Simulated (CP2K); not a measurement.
# BLYP-D3(BJ)/DZVP-MOLOPT-SR-GTH (core potential) run of GeSiH3ClO (SMILES [SiH3][O][Ge][Cl])

What is the vertical singlet–triplet gap of GeSiH3ClO at BLYP-D3(BJ)/DZVP-MOLOPT-SR-GTH (core potential)? 

Program for the calculation: CP2K 2026.2.

1 further run of the same task is left out (set aside as unsound or not needed). Runs told in other sessions of the task aren't counted.

### 1 Starting point

The species is GeSiH3ClO (7 atoms), meant as a singlet with charge 0. As SMILES, `[SiH3][O][Ge][Cl]`. The coordinates come from a PBE0-D4/def2-TZVP relaxation. This is one conformer, not always the lowest.

Bond lengths: Si1–O2 1.655 Å, O2–Ge3 1.768 Å, Ge3–Cl4 2.210 Å, Si1–H5 1.484 Å, Si1–H6 1.484 Å, Si1–H7 1.484 Å. Angles: Si1–O2–Ge3 138.4°, O2–Ge3–Cl4 99.4°, O2–Si1–H5 107.2°, O2–Si1–H6 110.4°, O2–Si1–H7 110.5°, H5–Si1–H6 109.5°, H5–Si1–H7 109.5°, H6–Si1–H7 109.7°.

### 2 The energy at BLYP-D3(BJ)/DZVP-MOLOPT-SR-GTH (core potential)

molecule.xyz reads:

```xyz
7

Si     0.184400     0.664200    -0.614200
O      0.434500    -0.959500    -0.413800
Ge     0.076600    -2.215900     0.776900
Cl    -0.991800    -0.995100     2.277600
H      0.795900     1.045400    -1.911300
H     -1.268900     0.965100    -0.643300
H      0.830700     1.427800     0.482400
```

qs.inp reads:

```
&GLOBAL
  PROJECT qs
  RUN_TYPE ENERGY
  PRINT_LEVEL MEDIUM
&END

&FORCE_EVAL
  METHOD QS
  &DFT
    BASIS_SET_FILE_NAME BASIS_MOLOPT
    POTENTIAL_FILE_NAME GTH_POTENTIALS
    &QS
      METHOD GPW
      EPS_DEFAULT 1.0E-10
    &END
    # real-space grids
    &MGRID
      CUTOFF 400
      REL_CUTOFF 50
      NGRIDS 4
    &END
    # no periodic images
    &POISSON
      PERIODIC NONE
      POISSON_SOLVER MULTIPOLE
    &END
    &SCF
      SCF_GUESS ATOMIC
      EPS_SCF 1.0E-06
      MAX_SCF 150
      ADDED_MOS 5
      &DIAGONALIZATION
        ALGORITHM STANDARD
      &END
      &MIXING
        METHOD BROYDEN_MIXING
        ALPHA 0.3
        NBUFFER 8
      &END
    &END
    &XC
      &XC_FUNCTIONAL BLYP
      &END
      &VDW_POTENTIAL
        POTENTIAL_TYPE PAIR_POTENTIAL
        &PAIR_POTENTIAL
          TYPE DFTD3(BJ)
          PARAMETER_FILE_NAME dftd3.dat
          REFERENCE_FUNCTIONAL BLYP
          R_CUTOFF 15
        &END
      &END
    &END
    # extra output
    &PRINT
      &MOMENTS
        PERIODIC F
        REFERENCE COM
        MAX_MOMENT 1
      &END
      &MO ON
        ENERGIES T
        OCCUPATION_NUMBERS T
        NDIGITS 6
        &EACH
          QS_SCF 0
        &END
        ADD_LAST NUMERIC
      &END
      &HIRSHFELD OFF
      &END
    &END
  &END
  &SUBSYS
    &CELL
      ABC 9.1 10.6 11.2
      PERIODIC NONE
    &END
    &TOPOLOGY
      COORD_FILE_NAME molecule.xyz
      COORD_FILE_FORMAT XYZ
      &CENTER_COORDINATES
      &END
    &END
    &KIND Si
      BASIS_SET DZVP-MOLOPT-SR-GTH-q4
      POTENTIAL GTH-BLYP-q4
    &END
    &KIND O
      BASIS_SET DZVP-MOLOPT-SR-GTH-q6
      POTENTIAL GTH-BLYP-q6
    &END
    &KIND Ge
      BASIS_SET DZVP-MOLOPT-SR-GTH-q4
      POTENTIAL GTH-BLYP-q4
    &END
    &KIND Cl
      BASIS_SET DZVP-MOLOPT-SR-GTH-q7
      POTENTIAL GTH-BLYP-q7
    &END
    &KIND H
      BASIS_SET DZVP-MOLOPT-SR-GTH-q1
      POTENTIAL GTH-BLYP-q1
    &END
  &END
&END
```

On the command line:

```
OMP_NUM_THREADS=1 cp2k.psmp -i qs.inp > qs.out 2>&1
```

What it wrote, shortened:

```text
CP2K| version string:                                       CP2K version 2026.2
[...]
 GLOBAL| Method name                                                        CP2K
[...]
 GLOBAL| Run type                                                         ENERGY
[...]
 DFT| Spin restricted Kohn-Sham (RKS) calculation                            RKS
 DFT| Multiplicity                                                             1
[...]
 DFT| Charge                                                                   0
[...]
 FUNCTIONAL| BECKE88:
 FUNCTIONAL| LYP:
[...]
 QS| Method:                                                                 GPW
[...]
 QS| Density cutoff [a.u.]:                                                200.0
[...]
 QS| Relative density cutoff [a.u.]:                                        25.0
[...]
                             - Atoms:                                          7
[...]
                             - Spherical basis functions:                     67
[...]
 Number of electrons:                                                         24
[...]
     1 NoMix/Diag. 0.30E+00    0.9     1.22384733       -40.0742327597 -4.01E+01
[...]
    20 Broy./Diag. 0.30E+00    1.2     0.00000087       -40.6045240745  5.18E-06
  *** SCF run converged in    20 steps ***
[...]
  Overlap energy of the core charge distribution:               0.00000015931692
  Self energy of the core charge distribution:                -98.28121459937121
  Core Hamiltonian energy:                                     25.45645617058713
  Hartree energy:                                              42.00663404491108
  Exchange-correlation energy:                                 -9.77080624067546
  Dispersion energy:                                           -0.01559360924125
  Total energy:                                               -40.60452407447278
[...]
                     Mulliken Population Analysis
 #  Atom  Element  Kind  Atomic population                           Net charge
       1     Si       1          3.859155                              0.140845
       2     O        2          6.590065                             -0.590065
       3     Ge       3          3.326747                              0.673253
       4     Cl       4          7.324292                             -0.324292
       5     H        5          0.965293                              0.034707
       6     H        5          0.967395                              0.032605
       7     H        5          0.967053                              0.032947
 # Total charge                             24.000000                 -0.000000
[...]
  Dipole moment [Debye]
    X=  0.6344099E+00 Y= -0.1235896E+01 Z= -0.6422514E+00  Total=      1.5304909
 ENERGY| Total FORCE_EVAL ( QS ) energy [hartree]            -40.604524074472785
[...]
```

It took 24 s on 1 thread of Arm Neoverse V1, shared host; peak memory 1.5 GiB.

### 3 The triplet, same level

run.inp reads:

```
&GLOBAL
  PROJECT_NAME run
  RUN_TYPE ENERGY
  PRINT_LEVEL MEDIUM
&END GLOBAL

&FORCE_EVAL
  METHOD QS
  &DFT
    BASIS_SET_FILE_NAME BASIS_MOLOPT
    POTENTIAL_FILE_NAME GTH_POTENTIALS
    CHARGE 0
    MULTIPLICITY 3
    UKS T
    ! Quickstep
    &QS
      METHOD GPW
      EPS_DEFAULT 1.0E-10
    &END QS
    ! real-space grids
    &MGRID
      CUTOFF 400
      REL_CUTOFF 50
      NGRIDS 4
    &END MGRID
    ! no periodic images
    &POISSON
      PERIODIC NONE
      POISSON_SOLVER MULTIPOLE
    &END POISSON
    ! SCF settings
    &SCF
      SCF_GUESS ATOMIC
      EPS_SCF 1.0E-05
      MAX_SCF 40
      &OT ON
        MINIMIZER DIIS
        PRECONDITIONER FULL_ALL
      &END OT
      &OUTER_SCF
        EPS_SCF 1.0E-05
        MAX_SCF 2
      &END OUTER_SCF
    &END SCF
    &XC
      &XC_FUNCTIONAL BLYP
      &END XC_FUNCTIONAL
      &VDW_POTENTIAL
        POTENTIAL_TYPE PAIR_POTENTIAL
        &PAIR_POTENTIAL
          TYPE DFTD3(BJ)
          PARAMETER_FILE_NAME dftd3.dat
          REFERENCE_FUNCTIONAL BLYP
          R_CUTOFF 15
        &END PAIR_POTENTIAL
      &END VDW_POTENTIAL
    &END XC
    &PRINT
      &MOMENTS
        PERIODIC F
        REFERENCE COM
        MAX_MOMENT 1
      &END MOMENTS
      &MO_CUBES
        NLUMO 2
        NHOMO -1
        WRITE_CUBE F
      &END MO_CUBES
      &HIRSHFELD OFF
      &END HIRSHFELD
    &END PRINT
  &END DFT
  ! structure
  &SUBSYS
    ! vacuum box
    &CELL
      ABC [angstrom] 9.1 10.6 11.2
      PERIODIC NONE
    &END CELL
    &COORD
      SCALED T
      Si   0.54434066   0.59983491   0.42880804
      O    0.57182418   0.44665566   0.44670089
      Ge   0.53249451   0.32812736   0.55301339
      Cl   0.41508791   0.44329717   0.68700446
      H    0.61153846   0.63579717   0.31299554
      H    0.38463736   0.62822170   0.42620982
      H    0.61536264   0.67187264   0.52671875
    &END COORD
    &KIND Si
      BASIS_SET DZVP-MOLOPT-SR-GTH-q4
      POTENTIAL GTH-BLYP-q4
    &END KIND
    &KIND O
      BASIS_SET DZVP-MOLOPT-SR-GTH-q6
      POTENTIAL GTH-BLYP-q6
    &END KIND
    &KIND Ge
      BASIS_SET DZVP-MOLOPT-SR-GTH-q4
      POTENTIAL GTH-BLYP-q4
    &END KIND
    &KIND Cl
      BASIS_SET DZVP-MOLOPT-SR-GTH-q7
      POTENTIAL GTH-BLYP-q7
    &END KIND
    &KIND H
      BASIS_SET DZVP-MOLOPT-SR-GTH-q1
      POTENTIAL GTH-BLYP-q1
    &END KIND
  &END SUBSYS
&END FORCE_EVAL
```

On the command line:

```
OMP_NUM_THREADS=1 cp2k.psmp -i run.inp -o run.out
```

What it wrote, shortened:

```text
CP2K| version string:                                       CP2K version 2026.2
[...]
 GLOBAL| Method name                                                        CP2K
[...]
 GLOBAL| Run type                                                         ENERGY
[...]
 DFT| Spin unrestricted (spin-polarized) Kohn-Sham calculation               UKS
 DFT| Multiplicity                                                             3
[...]
 DFT| Charge                                                                   0
[...]
 FUNCTIONAL| BECKE88:
 FUNCTIONAL| LYP:
[...]
 QS| Method:                                                                 GPW
[...]
 QS| Density cutoff [a.u.]:                                                200.0
[...]
 QS| Relative density cutoff [a.u.]:                                        25.0
[...]
                             - Atoms:                                          7
[...]
                             - Spherical basis functions:                     67
[...]
 Number of electrons:                                                         13
[...]
     1 OT DIIS     0.15E+00    1.8     0.09862359       -38.3967011499 -3.84E+01
[...]
    29 OT DIIS     0.15E+00    2.0     0.00000929       -40.4801852276 -8.43E-08
  *** SCF run converged in    29 steps ***
[...]
  Overlap energy of the core charge distribution:               0.00000015931697
  Self energy of the core charge distribution:                -98.28121459937121
  Core Hamiltonian energy:                                     25.46746304108753
  Hartree energy:                                              42.11699498308971
  Exchange-correlation energy:                                 -9.76783520237999
  Dispersion energy:                                           -0.01559360933011
  Total energy:                                               -40.48018522758709
[...]
  Dipole moment [Debye]
    X=  0.3405397E+00 Y= -0.1142637E+01 Z= -0.1519663E+00  Total=      1.2019482
[...]
 HOMO - LUMO gap [eV] :    0.859475
 ENERGY| Total FORCE_EVAL ( QS ) energy [hartree]            -40.480185227587086
[...]
```

Run time: 59 s. Hardware: 1 thread of Arm Neoverse V1, shared host; peak memory 1.1 GiB.

### 4 What came out

Level: BLYP-D3(BJ)/DZVP-MOLOPT-SR-GTH (core potential).

| quantity | value |
| --- | --- |
| singlet: total energy | -40.60452 Eh |
| singlet: dipole moment | 1.53 D |
| singlet: HOMO energy | -6.77 eV |
| singlet: LUMO energy | -2.90 eV |
| singlet: HOMO–LUMO gap | 3.87 eV |
| singlet: dispersion energy | -40.94 kJ/mol |
| triplet: total energy | -40.48019 Eh |
| triplet: dipole moment | 1.20 D |
| triplet: HOMO energy (highest over α and β) | -3.49 eV |
| triplet: dispersion energy | -40.94 kJ/mol |
| triplet: ⟨S²⟩ | 2.003 |
| vertical energy of the triplet above the singlet | 3.383 eV |

At this shape the triplet lies 3.38 eV (78 kcal/mol) above the singlet.
